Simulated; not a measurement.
# LiLu: from a guess to a relaxed structure

Where does this trial cell of LiLu go when cell and atoms are let free?

Program: an electronic-structure code. Level of theory: DFT PBE, scalar-relativistic, plane waves, PAW. These are calculated values, not measurements.

## (1) The system as given

Symmetry: Fm-3m, No. 225, cubic system. The conventional cell has a = 5.179 Å, b = 5.179 Å, c = 5.179 Å, α = 90.00°, β = 90.00°, γ = 90.00°. Li (site symmetry m-3m) is surrounded by 6 Lu at 2.59 Å. Lu (site symmetry m-3m) is surrounded by 6 Li at 2.59 Å.

Structure file:

```
CELL_PARAMETERS angstrom
0.00000 2.58966 2.58966
2.58966 0.00000 2.58966
2.58966 2.58966 0.00000
ATOMIC_POSITIONS crystal
Li 0.50000 0.50000 0.50000
Lu 0.00000 0.00000 0.00000
```

Recipe of the guess: random cell by space group and Wyckoff sites (Fm-3m, No. 225). The dimensions are guesses.

## (2) The guess as it stands, on a coarse mesh

input.yaml

```yaml
crystal:
  lattice:
    - [0.0, 2.58966177, 2.58966177]
    - [2.58966177, 0.0, 2.58966177]
    - [2.58966177, 2.58966177, 0.0]
  atoms:
    - { symbol: Li, position: [0.5, 0.5, 0.5] }
    - { symbol: Lu, position: [0.0, 0.0, 0.0] }
basis:
  ecutwfc: 420
kpoints:
  mp_grid: { grid: [6, 6, 6] }
hamiltonian:
  xc: pbe
scf:
  occupations: { method: gaussian, width: 0.1 }
  lower_state_search: "off"
output:
  forces: true
  stress: true
  eigenvalues: true
```

On the command line:

```bash
$ dft run input.yaml --threads 1 --pin off --max-ram 2048MiB --backend cpu --events-out ev --progress --plain --runs-dir out
```

Standard output, shortened:

```text
[...]
SCF converged after 7 iterations
Free energy (F): -14935.155192 eV
[...]
E sigma→0 (E₀):  -14935.148618 eV
Entropy (-TS):   -0.013149 eV (-6.574 meV/atom)
Fermi energy:    12.923814 eV
[...]
--- Forces (eV/Å), atoms counted from 1 ---
  atom   1  Li     0.00000000     0.00000000     0.00000000
  atom   2  Lu    -0.00000000     0.00000000     0.00000000
[...]
--- Stress (GPa, compression-positive) ---
       22.800582       0.000000      -0.000000
        0.000000      22.800582       0.000000
       -0.000000       0.000000      22.800582
  P = ⅓ Tr σ = 22.8006 GPa (228.006 kbar)
--- Band table (eV; the first three rows and the last of 16) ---
  k-point 0: bands = ["-43.0417", "-33.4803", "-13.6401", "-13.6401", "-13.6401", "7.2128", "8.1374", "8.1374", "8.1374", "8.1604", "8.2278", "8.2278", "8.2278", "14.8119", "14.8119", "14.8119", "16.5165", "16.5165"]
[...]
```

Run time: 0.94 s. Hardware: 1 thread of Intel Xeon Platinum 8488C (Sapphire Rapids), shared host; peak memory 0.34 GiB.

Read-out: pressure 22.8 GPa, largest force 0.00 eV/Å, gap on this mesh none (metal). A guess like this is first relaxed loosely on the coarse mesh.

## (3) A loose first relaxation

input.yaml, as its differences from that of step 2:

```diff
@@ -21 +21,6 @@
   eigenvalues: true
+relax:
+  adjacent_minimum: "off"
+  f_tol: 0.04
+  max_steps: 70
+  cell: { stress_tol: 0.4 }
```

On the command line:

```bash
$ dft run input.yaml --threads 1 --pin off --max-ram 2048MiB --backend cpu --events-out ev --progress --plain --runs-dir out
```

Standard output:

```text
Warning: RAYON_NUM_THREADS=1 ignored (pool sized by the plan → 1); use --threads N
Engine: dft, x86_64-unknown-linux-gnu
Pseudopotentials: kind: paw
Pseudopotential: Li, paw, valence charge 3, recommended cutoff 420 eV (normal), Li.paw
Pseudopotential: Lu, paw, valence charge 25, recommended cutoff 420 eV (normal), Lu.paw
Functional definition: PBE
  parameter kappa = 0.804
  parameter beta = 0.06672455060314922
  exchange = pbe_x(kappa = kappa, mu = beta*pi^2/3)
  correlation = pbe_c(beta = beta)
Crystal: 2 atoms, lattice volume = 34.734 Å³
Basis set: ecut = 420 eV, 645 PW (Γ), exchange–correlation on 50×50×50 points (8 copies of the dense FFT grid, shifted against one another)
Bands: 18, of which v1, the nominal top of the filled ones, is band 14 counted from 1 (13 counted from 0)
Symmetry: 48 space group operations
Space group: Fm-3m (ITA 225), of the structure as read, at distance tolerance 3.3e-5 Å
k-points: 16 of 216
Non-local potential: Li, projectors of the file, l = 0: 3, l = 1: 2, l = 2: 1
Non-local potential: Lu, projectors of the file, l = 0: 3, l = 1: 2, l = 2: 2, l = 3: 3
PAW form: soft (Blöchl's): semilocal exchange-correlation on the pseudo side does not see the compensation charge
PAW one-centre angular grid: Li, 110 points (default); XC on 64 Gauss nodes
PAW one-centre angular grid: Lu, 590 points (default); XC on 64 Gauss nodes
Initial density: superposition of atomic densities (neutral atoms: chi_scale 0, normalization atom), corrected by the library's trained network
Initial wavefunctions: pseudopotential atomic-orbital guess
Functional: x = pbe(κ = 0.804, μ = 0.2195149727645171), c = pbe(β = 0.06672455060314922)
SCF iter   1: F=—  HF=-14935.158568 eV  |F-HF|=—  |Δ(HF+E_count)|=         —  Δρ=3.32e-3  dr2=2.09e-3  ethr=1.77e-3  ⟨swp⟩=5.1  Hψ=1530  notcnv=0
preconditioner: auto → Kerker (q_TF=auto, 2.632 Å⁻¹)  [metal: Δε(μ)=0.092 eV  Ē_g=12.544 eV  σ=0.100 eV  W_gap=0.41  n_scr=14 (ndim 8)  ℏωp=30.9 eV  f_vac=0.000  D(μ)=2.63/eV (n_scr^D=26)]
SCF iter   2: F=—  HF=-14935.156600 eV  |F-HF|=—  |Δ(HF+E_count)|=   1.97e-3  Δρ=1.76e-3  dr2=1.07e-3  ethr=7.48e-6  ⟨swp⟩=3.4  Hψ=862  notcnv=0  defer=1
SCF iter   3: F=—  HF=-14935.155290 eV  |F-HF|=—  |Δ(HF+E_count)|=   1.31e-3  Δρ=1.48e-3  dr2=5.82e-4  ethr=3.81e-6  ⟨swp⟩=3.1  Hψ=597  notcnv=0  defer=2
SCF iter   4: F=—  HF=-14935.155283 eV  |F-HF|=—  |Δ(HF+E_count)|=   7.02e-6  Δρ=5.23e-4  dr2=4.63e-5  ethr=2.08e-6  ⟨swp⟩=2.9  Hψ=614  notcnv=0  defer=2
SCF iter   5: F=—  HF=-14935.155228 eV  |F-HF|=—  |Δ(HF+E_count)|=   5.52e-5  Δρ=2.11e-4  dr2=4.30e-6  ethr=1.65e-7  ⟨swp⟩=3.4  Hψ=636  notcnv=0  defer=2
SCF iter   6: F=—  HF=-14935.155194 eV  |F-HF|=—  |Δ(HF+E_count)|=   3.42e-5  Δρ=3.42e-5  dr2=3.55e-7  ethr=1.54e-8  ⟨swp⟩=3.2  Hψ=690  notcnv=0  defer=2
SCF iter   7: F=-14935.155192 eV  HF=-14935.155192 eV  |F-HF|=1.01e-8  |Δ(HF+E_count)|=   1.55e-6  Δρ=1.62e-5  dr2=2.07e-8  ethr=3.57e-10  ⟨swp⟩=9.6  Hψ=1885  notcnv=0
SCF 1 converged in 7 iterations: F = -14935.155192 eV  dr2 = 2.07e-8
relax step   1: F+E_penalty+E_count = -14935.15519203 eV  Δ(F+E_penalty+E_count) = +0.000e0 eV  max|allowed force component| = 5.062e-30 eV/Å  Δτ_max = 0.0000 Å  P = +22.801 GPa  Ω = 34.734 Å³  (7 SCF iters, dr2 threshold 1.00e-7 eV, accepted)
Crystal: 2 atoms, lattice volume = 40.066 Å³
Basis set: ecut = 420 eV, 749 PW (Γ), exchange–correlation on 50×50×50 points (8 copies of the dense FFT grid, shifted against one another)
Initial density: handed on by an earlier stage of this run
Initial wavefunctions: those handed on with the density
iter 1 solved again at ethr=4.11e-5 eV; its pass at ethr=3.10e-3 eV (dr2=1.15e-2 eV) is discarded
SCF iter   1: F=—  HF=-14935.716820 eV  |F-HF|=—  |Δ(HF+E_count)|=         —  Δρ=5.28e-3  dr2=1.16e-2  ethr=4.11e-5  ⟨swp⟩=3.1  Hψ=2591  notcnv=0
preconditioner: auto → none  [insulator: Δε(μ)=0.169 eV  Ē_g=12.604 eV  σ=0.100 eV  W_gap=0.52  n_scr=14 (ndim 8)  ℏωp=28.7 eV  f_vac=0.000  D(μ)=1.89/eV (n_scr^D=14)  ε∞_Penn≈6.2]
SCF iter   2: F=—  HF=-14935.713011 eV  |F-HF|=—  |Δ(HF+E_count)|=   3.81e-3  Δρ=1.86e-3  dr2=2.10e-3  ethr=4.11e-5  ⟨swp⟩=3.3  Hψ=656  notcnv=0
SCF iter   3: F=—  HF=-14935.712110 eV  |F-HF|=—  |Δ(HF+E_count)|=   9.01e-4  Δρ=1.48e-3  dr2=7.02e-4  ethr=7.50e-6  ⟨swp⟩=3.0  Hψ=827  notcnv=0  defer=1
SCF iter   4: F=—  HF=-14935.711586 eV  |F-HF|=—  |Δ(HF+E_count)|=   5.24e-4  Δρ=1.65e-4  dr2=4.69e-6  ethr=2.51e-6  ⟨swp⟩=3.0  Hψ=711  notcnv=0  defer=1
SCF iter   5: F=—  HF=-14935.711588 eV  |F-HF|=—  |Δ(HF+E_count)|=   2.75e-6  Δρ=4.85e-5  dr2=1.02e-6  ethr=1.68e-8  ⟨swp⟩=3.4  Hψ=743  notcnv=0  defer=1
SCF iter   6: F=-14935.711588 eV  HF=-14935.711588 eV  |F-HF|=9.97e-9  |Δ(HF+E_count)|=   6.21e-7  Δρ=5.77e-6  dr2=7.01e-9  ethr=7.14e-10  ⟨swp⟩=7.8  Hψ=2221  notcnv=0
SCF 2 converged in 6 iterations: F = -14935.711588 eV  dr2 = 7.01e-9
relax step   2: F+E_penalty+E_count = -14935.71158780 eV  Δ(F+E_penalty+E_count) = -5.564e-1 eV  max|allowed force component| = 1.935e-30 eV/Å  Δτ_max = 0.0000 Å  P = +11.576 GPa  Ω = 40.066 Å³  energy of the carried Pulay correction = -1.117e-3 eV  (6 SCF iters, dr2 threshold 2.00e-7 eV, accepted)
Crystal: 2 atoms, lattice volume = 45.917 Å³
Basis set: ecut = 420 eV, 893 PW (Γ), exchange–correlation on 50×50×50 points (8 copies of the dense FFT grid, shifted against one another)
iter 1 solved again at ethr=1.76e-5 eV; its pass at ethr=3.10e-3 eV (dr2=4.92e-3 eV) is discarded
SCF iter   1: F=—  HF=-14935.982819 eV  |F-HF|=—  |Δ(HF+E_count)|=         —  Δρ=3.32e-3  dr2=5.08e-3  ethr=1.76e-5  ⟨swp⟩=2.7  Hψ=2626  notcnv=0
preconditioner: auto → none  [insulator: Δε(μ)=0.162 eV  Ē_g=6.882 eV  σ=0.100 eV  W_gap=0.52  n_scr=14 (ndim 8)  ℏωp=23.2 eV  f_vac=0.000  D(μ)=1.92/eV (n_scr^D=14)  ε∞_Penn≈12.4]
SCF iter   2: F=—  HF=-14935.981278 eV  |F-HF|=—  |Δ(HF+E_count)|=   1.54e-3  Δρ=1.33e-3  dr2=1.05e-3  ethr=1.76e-5  ⟨swp⟩=3.5  Hψ=667  notcnv=0
SCF iter   3: F=—  HF=-14935.980942 eV  |F-HF|=—  |Δ(HF+E_count)|=   3.36e-4  Δρ=9.52e-4  dr2=3.28e-4  ethr=3.76e-6  ⟨swp⟩=3.0  Hψ=754  notcnv=0
SCF iter   4: F=—  HF=-14935.980702 eV  |F-HF|=—  |Δ(HF+E_count)|=   2.40e-4  Δρ=1.16e-4  dr2=3.71e-6  ethr=1.17e-6  ⟨swp⟩=3.0  Hψ=764  notcnv=0
SCF iter   5: F=—  HF=-14935.980712 eV  |F-HF|=—  |Δ(HF+E_count)|=   9.33e-6  Δρ=4.21e-5  dr2=6.10e-7  ethr=1.33e-8  ⟨swp⟩=3.2  Hψ=715  notcnv=0
SCF iter   6: F=-14935.980711 eV  HF=-14935.980711 eV  |F-HF|=2.86e-8  |Δ(HF+E_count)|=   3.45e-7  Δρ=1.04e-5  dr2=2.20e-8  ethr=7.14e-10  ⟨swp⟩=8.5  Hψ=1802  notcnv=0
SCF 3 converged in 6 iterations: F = -14935.980711 eV  dr2 = 2.20e-8
relax step   3: F+E_penalty+E_count = -14935.98071119 eV  Δ(F+E_penalty+E_count) = -2.691e-1 eV  max|allowed force component| = 1.693e-30 eV/Å  Δτ_max = 0.0000 Å  P = +3.892 GPa  Ω = 45.917 Å³  energy of the carried Pulay correction = -2.175e-3 eV  (6 SCF iters, dr2 threshold 2.00e-7 eV, accepted)
Crystal: 2 atoms, lattice volume = 50.972 Å³
Basis set: ecut = 420 eV, 965 PW (Γ), exchange–correlation on 50×50×50 points (8 copies of the dense FFT grid, shifted against one another)
iter 1 solved again at ethr=5.13e-6 eV; its pass at ethr=3.10e-3 eV (dr2=1.44e-3 eV) is discarded
SCF iter   1: F=—  HF=-14936.033856 eV  |F-HF|=—  |Δ(HF+E_count)|=         —  Δρ=1.84e-3  dr2=1.46e-3  ethr=5.13e-6  ⟨swp⟩=3.0  Hψ=2651  notcnv=0
preconditioner: auto → Kerker (q_TF=auto, 2.469 Å⁻¹)  [metal: Δε(μ)=0.033 eV  Ē_g=6.854 eV  σ=0.100 eV  W_gap=0.18  n_scr=14 (ndim 8)  ℏωp=22.1 eV  f_vac=0.000  D(μ)=2.28/eV (n_scr^D=14)]
SCF iter   2: F=—  HF=-14936.033567 eV  |F-HF|=—  |Δ(HF+E_count)|=   2.89e-4  Δρ=1.12e-3  dr2=7.38e-4  ethr=5.13e-6  ⟨swp⟩=2.1  Hψ=421  notcnv=0
SCF iter   3: F=—  HF=-14936.033626 eV  |F-HF|=—  |Δ(HF+E_count)|=   5.93e-5  Δρ=5.81e-4  dr2=2.16e-4  ethr=2.63e-6  ⟨swp⟩=2.5  Hψ=546  notcnv=0
SCF iter   4: F=—  HF=-14936.033468 eV  |F-HF|=—  |Δ(HF+E_count)|=   1.58e-4  Δρ=3.31e-4  dr2=4.14e-5  ethr=7.70e-7  ⟨swp⟩=3.4  Hψ=682  notcnv=0
SCF iter   5: F=—  HF=-14936.033470 eV  |F-HF|=—  |Δ(HF+E_count)|=   2.26e-6  Δρ=1.47e-4  dr2=7.28e-6  ethr=1.48e-7  ⟨swp⟩=3.6  Hψ=688  notcnv=0
SCF iter   6: F=—  HF=-14936.033466 eV  |F-HF|=—  |Δ(HF+E_count)|=   4.65e-6  Δρ=2.86e-5  dr2=3.68e-7  ethr=2.60e-8  ⟨swp⟩=3.0  Hψ=620  notcnv=0
SCF iter   7: F=-14936.033466 eV  HF=-14936.033466 eV  |F-HF|=1.20e-7  |Δ(HF+E_count)|=   3.70e-7  Δρ=1.77e-5  dr2=1.15e-7  ethr=7.14e-10  ⟨swp⟩=8.8  Hψ=1801  notcnv=0
SCF 4 converged in 7 iterations: F = -14936.033466 eV  dr2 = 1.15e-7
relax step   4: F+E_penalty+E_count = -14936.03346580 eV  Δ(F+E_penalty+E_count) = -5.275e-2 eV  max|allowed force component| = 1.939e-30 eV/Å  Δτ_max = 0.0000 Å  P = -0.224 GPa  Ω = 50.972 Å³  energy of the carried Pulay correction = -2.975e-3 eV  (7 SCF iters, dr2 threshold 2.00e-7 eV, accepted)
Basis set: ecut = 420 eV, 965 PW (Γ), exchange–correlation on 60×60×60 points (8 copies of the dense FFT grid, shifted against one another)
Initial wavefunctions: pseudopotential atomic-orbital guess (no wavefunctions were taken with the density)
iter 1 solved again at ethr=1.23e-7 eV; its pass at ethr=3.10e-3 eV (dr2=3.43e-5 eV) is discarded
SCF iter   1: F=—  HF=-14936.039843 eV  |F-HF|=—  |Δ(HF+E_count)|=         —  Δρ=9.68e-4  dr2=3.87e-5  ethr=1.23e-7  ⟨swp⟩=6.1  Hψ=2758  notcnv=0
preconditioner: auto → Kerker (q_TF=auto, 2.469 Å⁻¹)  [metal: Δε(μ)=0.035 eV  Ē_g=6.822 eV  σ=0.100 eV  W_gap=0.19  n_scr=14 (ndim 8)  ℏωp=22.1 eV  f_vac=0.000  D(μ)=2.26/eV (n_scr^D=14)]
SCF iter   2: F=—  HF=-14936.040829 eV  |F-HF|=—  |Δ(HF+E_count)|=   9.86e-4  Δρ=5.33e-4  dr2=1.64e-5  ethr=1.23e-7  ⟨swp⟩=2.0  Hψ=502  notcnv=0
SCF iter   3: F=—  HF=-14936.041169 eV  |F-HF|=—  |Δ(HF+E_count)|=   3.40e-4  Δρ=5.91e-5  dr2=7.42e-7  ethr=5.84e-8  ⟨swp⟩=2.8  Hψ=633  notcnv=0
SCF iter   4: F=—  HF=-14936.041165 eV  |F-HF|=—  |Δ(HF+E_count)|=   4.29e-6  Δρ=4.02e-5  dr2=4.11e-7  ethr=2.65e-9  ⟨swp⟩=3.2  Hψ=708  notcnv=0
SCF iter   5: F=—  HF=-14936.041167 eV  |F-HF|=—  |Δ(HF+E_count)|=   1.66e-6  Δρ=5.26e-6  dr2=1.93e-8  ethr=1.47e-9  ⟨swp⟩=2.4  Hψ=528  notcnv=0
SCF iter   6: F=—  HF=-14936.041167 eV  |F-HF|=—  |Δ(HF+E_count)|=   1.34e-8  Δρ=2.83e-6  dr2=3.33e-9  ethr=6.88e-11  ⟨swp⟩=3.0  Hψ=595  notcnv=0
SCF iter   7: F=—  HF=-14936.041167 eV  |F-HF|=—  |Δ(HF+E_count)|=   3.64e-9  Δρ=8.24e-7  dr2=6.46e-10  ethr=4.57e-12  ⟨swp⟩=7.4  Hψ=1659  notcnv=0
SCF iter   8: F=-14936.041167 eV  HF=-14936.041167 eV  |F-HF|=9.09e-12  |Δ(HF+E_count)|=  3.78e-10  Δρ=3.37e-7  dr2=8.19e-11  ethr=2.31e-12  ⟨swp⟩=5.4  Hψ=1215  notcnv=0
SCF 5 converged in 8 iterations: F = -14936.041167 eV  dr2 = 8.19e-11
relax step   5: F+E_penalty+E_count = -14936.04116676 eV  Δ(F+E_penalty+E_count) = -7.701e-3 eV  max|allowed force component| = 1.052e-30 eV/Å  Δτ_max = 0.0000 Å  P = -0.010 GPa  Ω = 50.972 Å³  stress off target by 9.61e-3 GPa  SCF on the basis re-selected at this cell (its energy is not comparable with the rows above)  (8 SCF iters)
basis re-selected at this cell: Δ(F+E_penalty+E_count) = -7.701e-3 eV, ΔP = +0.215 GPa vs the last step (what re-selecting the basis moved, of the pressure what is left beyond the Pulay correction that the steps carried, after the strain that the cell walked since its last selection, with what the two solves' SCF thresholds leave and, on support functions, any second-order correction that the steps lacked; it is no measure of the basis error at this ecutwfc). The dense FFT grid was sized anew with the basis: this SCF ran on 30×30×30 points, the steps before it on 25×25×25, so part of this shift can come from that change (see relax.cell in the input reference). This SCF's stress stands 9.61e-3 GPa from its target on what of the cell is left free (relax.cell.stress_tol is 4.00e-1 GPa) and its largest allowed force component is 1.05e-30 eV/Å (relax.f_tol is 4.00e-2 eV/Å): within both
SCF converged after 8 iterations
Free energy (F): -14936.041167 eV
Harris-Foulkes:  -14936.041167 eV  (|F-HF|=9.09e-12)
Internal energy: -14936.029904 eV  (E = F + TS)
E sigma→0 (E₀):  -14936.035535 eV
Entropy (-TS):   -0.011263 eV (-5.631 meV/atom)
Fermi energy:    8.172001 eV
--- Per-component energies (eV) ---
  E_band       = -228.591387
  E_kinetic    = 435.368415
  E_local      = -7796.443626  (includes V_loc(G=0)·N_el)
  E_nonlocal   = 544.023058
  E_hartree    = 3258.048928
  E_xc         = -226.226933
  E_vxc        = -268.494055  (∫ρ·V_xc dr)
  E_paw        = -7395.023112  (= ΣΔE_a)
  E_vpaw       = 340.856763  (= ΣTr[D̂ρ^β])
  E_aug_tail   = 0.000038  (compensation charges beyond the density's cutoff)
  E_ewald      = -3755.776673
  E_smearing   = -0.011263  (= −TS)
  E_closure    = 0.000000  (closes the sum)
  Σ components = -14936.041167   (vs F -14936.041167, Δ=0.00e0)
--- Forces (eV/Å), atoms counted from 1 ---
  atom   1  Li     0.00000000    -0.00000000    -0.00000000
  atom   2  Lu     0.00000000    -0.00000000    -0.00000000
  max |Σ_I F_I| component: 3.68e-30 eV/Å
--- Stress (GPa, compression-positive) ---
       -0.009613       0.000000       0.000000
        0.000000      -0.009613      -0.000000
        0.000000       0.000000      -0.009613
  P = ⅓ Tr σ = -0.0096 GPa (-0.096 kbar)
--- Band table (eV; the first three rows and the last of 16) ---
  k-point 0: bands = ["-48.8197", "-37.9259", "-19.4166", "-19.4166", "-19.4166", "2.4625", "2.4625", "2.4625", "2.4754", "2.4929", "2.4929", "2.4929", "3.2038", "9.7938", "9.7938", "9.7938", "10.8166", "10.8166"]
  k-point 1: bands = ["-48.8193", "-37.9258", "-19.4323", "-19.4190", "-19.4190", "2.4623", "2.4662", "2.4662", "2.4789", "2.4882", "2.4882", "2.4931", "3.6006", "9.1758", "9.7901", "9.7901", "10.5783", "10.5783"]
  k-point 2: bands = ["-48.8185", "-37.9258", "-19.4633", "-19.4237", "-19.4237", "2.4620", "2.4724", "2.4724", "2.4806", "2.4806", "2.4869", "2.4935", "4.6240", "8.1458", "9.2148", "9.2148", "11.2781", "11.2781"]
  k-point 15: bands = ["-48.8175", "-37.9256", "-19.4688", "-19.4507", "-19.4410", "2.4741", "2.4742", "2.4745", "2.4752", "2.4768", "2.4775", "2.4954", "7.3363", "7.6364", "7.8416", "8.9316", "11.6265", "11.8113"]
--- Relaxed structure (4 steps of the walk, 4 accepted, 1 SCFs on fresh bases) ---
  F+E_penalty+E_count = -14936.04116676 eV   max|allowed force component| = 1.052e-30 eV/Å   (the final SCF, on the basis selected at the relaxed cell)
  cell:  # Å, volume = 50.9721 Å³
    - [2.4879733860902296e-35, 2.942846127303741, 2.942846127303741]
    - [2.942846127303741, -9.782716103284757e-34, 2.942846127303741]
    - [2.942846127303741, 2.942846127303741, -2.261071339597418e-34]
  atoms:
    - { symbol: Li, position: [0.5, 0.5, 0.5] }
    - { symbol: Lu, position: [1.1620303365346811e-35, -8.134212355742363e-36, -1.2007646810861665e-35] }
```

It took 6.7 s on 1 thread of Intel Xeon Platinum 8488C (Sapphire Rapids), shared host; peak memory 0.39 GiB.

The steps of the relaxation:

```
step  energy from step 1 (eV/cell)  largest force component (eV/Å)  pressure (GPa)  volume (Å³)
   1                        0.0000                          0.0000           22.80        34.73
   2                       -0.5564                          0.0000           11.58        40.07
   3                       -0.8255                          0.0000            3.89        45.92
   4                       -0.8783                          0.0000           -0.22        50.97
   5                       -0.8860                          0.0000           -0.01        50.97
```

Step 1 is the start. Step 5 repeats the geometry before it on a plane-wave basis chosen anew for that cell, so its energy need not be comparable with the rows above.

Lengths and angles in the start's conventional setting:

|  | before | after | change |
| --- | --- | --- | --- |
| a (Å) | 5.179 | 5.886 | +13.6 % |
| b (Å) | 5.179 | 5.886 | +13.6 % |
| c (Å) | 5.179 | 5.886 | +13.6 % |
| volume (Å³/atom) | 17.37 | 25.49 | +46.7 % |
| shortest distance (Å) | 2.590 | 2.943 | +13.6 % |
| space group (0.01 Å) | Fm-3m | Fm-3m | same |

The run keeps the 48 symmetry operations of the start, so it could not have lowered the symmetry.

(Continued in part 2 of 2.)
